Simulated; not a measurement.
# Zn3Cu: a trial structure relaxed

Where does Zn3Cu go from the start given, DyCl3 type (Cmcm, No. 63)?

Method: DFT PBE, scalar-relativistic, plane waves, PAW.

## (1) The system as given

The structure is orthorhombic, space group Cmcm (No. 63). Conventional cell: a = 3.195 Å, b = 9.893 Å, c = 7.123 Å, α = 90.00°, β = 90.00°, γ = 90.00°. Zn (site symmetry m2m) is surrounded by 2 Cu at 2.23 Å. Around Zn (site symmetry m) lie 3 Cu at 2.33 to 2.44 Å and 1 Zn at 2.61 Å. Cu (site symmetry m2m) has 8 Zn at 2.23 to 2.44 Å as nearest neighbours.

Structure file:

```
CELL_PARAMETERS angstrom
1.59765 -4.94662 0.00000
1.59765 4.94662 0.00000
0.00000 0.00000 7.12330
ATOMIC_POSITIONS crystal
Zn 0.41360 0.58640 0.75000
Zn 0.58640 0.41360 0.25000
Zn 0.85210 0.14790 0.06650
Zn 0.14790 0.85210 0.56650
Zn 0.14790 0.85210 0.93350
Zn 0.85210 0.14790 0.43350
Cu 0.75680 0.24320 0.75000
Cu 0.24320 0.75680 0.25000
```

## (2) A first look at the start

Contents of input.yaml:

```yaml
crystal:
  lattice:
    - [1.5976548053, -4.9466172759, 0.0]
    - [1.5976548053, 4.9466172759, 0.0]
    - [0.0, 0.0, 7.1232963464]
  atoms:
    - { symbol: Zn, position: [0.4136, 0.5864, 0.75] }
    - { symbol: Zn, position: [0.5864, 0.4136, 0.25] }
    - { symbol: Zn, position: [0.8521, 0.1479, 0.0665] }
    - { symbol: Zn, position: [0.1479, 0.8521, 0.5665] }
    - { symbol: Zn, position: [0.1479, 0.8521, 0.9335] }
    - { symbol: Zn, position: [0.8521, 0.1479, 0.4335] }
    - { symbol: Cu, position: [0.7568, 0.2432, 0.75] }
    - { symbol: Cu, position: [0.2432, 0.7568, 0.25] }
basis:
  ecutwfc: 420
kpoints:
  mp_grid: { grid: [6, 6, 4] }
hamiltonian:
  xc: pbe
scf:
  occupations: { method: gaussian, width: 0.1 }
  lower_state_search: "off"
output:
  forces: true
  stress: true
  eigenvalues: true
```

Started as:

```
> dft run input.yaml --threads 1 --pin off --max-ram 2560MiB --backend cpu --events-out ev --progress --plain --runs-dir out
```

Output, cut to the lines that bear on the results:

```text
Warning: RAYON_NUM_THREADS=1 ignored (pool sized by the plan → 1); use --threads N
[...]
Pseudopotentials: kind: paw
Pseudopotential: Zn, paw, valence charge 12, recommended cutoff 420 eV (normal), Zn.paw
Pseudopotential: Cu, paw, valence charge 19, recommended cutoff 420 eV (normal), Cu.paw
Functional definition: PBE
[...]
Crystal: 8 atoms, lattice volume = 112.591 Å³
Basis set: ecut = 420 eV, 2227 PW (Γ), exchange–correlation on 72×72×96 points (8 copies of the dense FFT grid, shifted against one another)
Bands: 66, of which v1, the nominal top of the filled ones, is band 55 counted from 1 (54 counted from 0)
Symmetry: 8 space group operations
Space group: Cmcm (ITA 63), of the structure as read, at distance tolerance 4.8e-5 Å
[...]
Entropy (-TS):   -0.008137 eV (-1.017 meV/atom)
Fermi energy:    12.712440 eV
[...]
--- Forces (eV/Å), atoms counted from 1 ---
  atom   1  Zn     0.00000000    -2.86737035     0.00000000
  atom   2  Zn     0.00000000     2.86737035     0.00000000
  atom   3  Zn     0.00000000    -1.61743034    -0.73100559
  atom   4  Zn     0.00000000     1.61743034    -0.73100559
  atom   5  Zn     0.00000000     1.61743034     0.73100559
  atom   6  Zn     0.00000000    -1.61743034     0.73100559
  atom   7  Cu     0.00000000     0.82449768     0.00000000
  atom   8  Cu     0.00000000    -0.82449768     0.00000000
[...]
--- Stress (GPa, compression-positive) ---
       18.778058       0.000000       0.000000
        0.000000      14.603704       0.000000
        0.000000       0.000000      14.295462
  P = ⅓ Tr σ = 15.8924 GPa (158.924 kbar)
--- Band table (eV; the first three rows and the last of 39) ---
[...]
```

Wall time 41 s (1 thread of an x86-64 CPU, shared host); peak memory 0.55 GiB.

Read-out: pressure 15.9 GPa, largest force 2.87 eV/Å, gap on this mesh none (metal). With stress or forces this large, a rough relaxation on a coarse mesh goes ahead of the careful one.

[end of part 1 of 3]
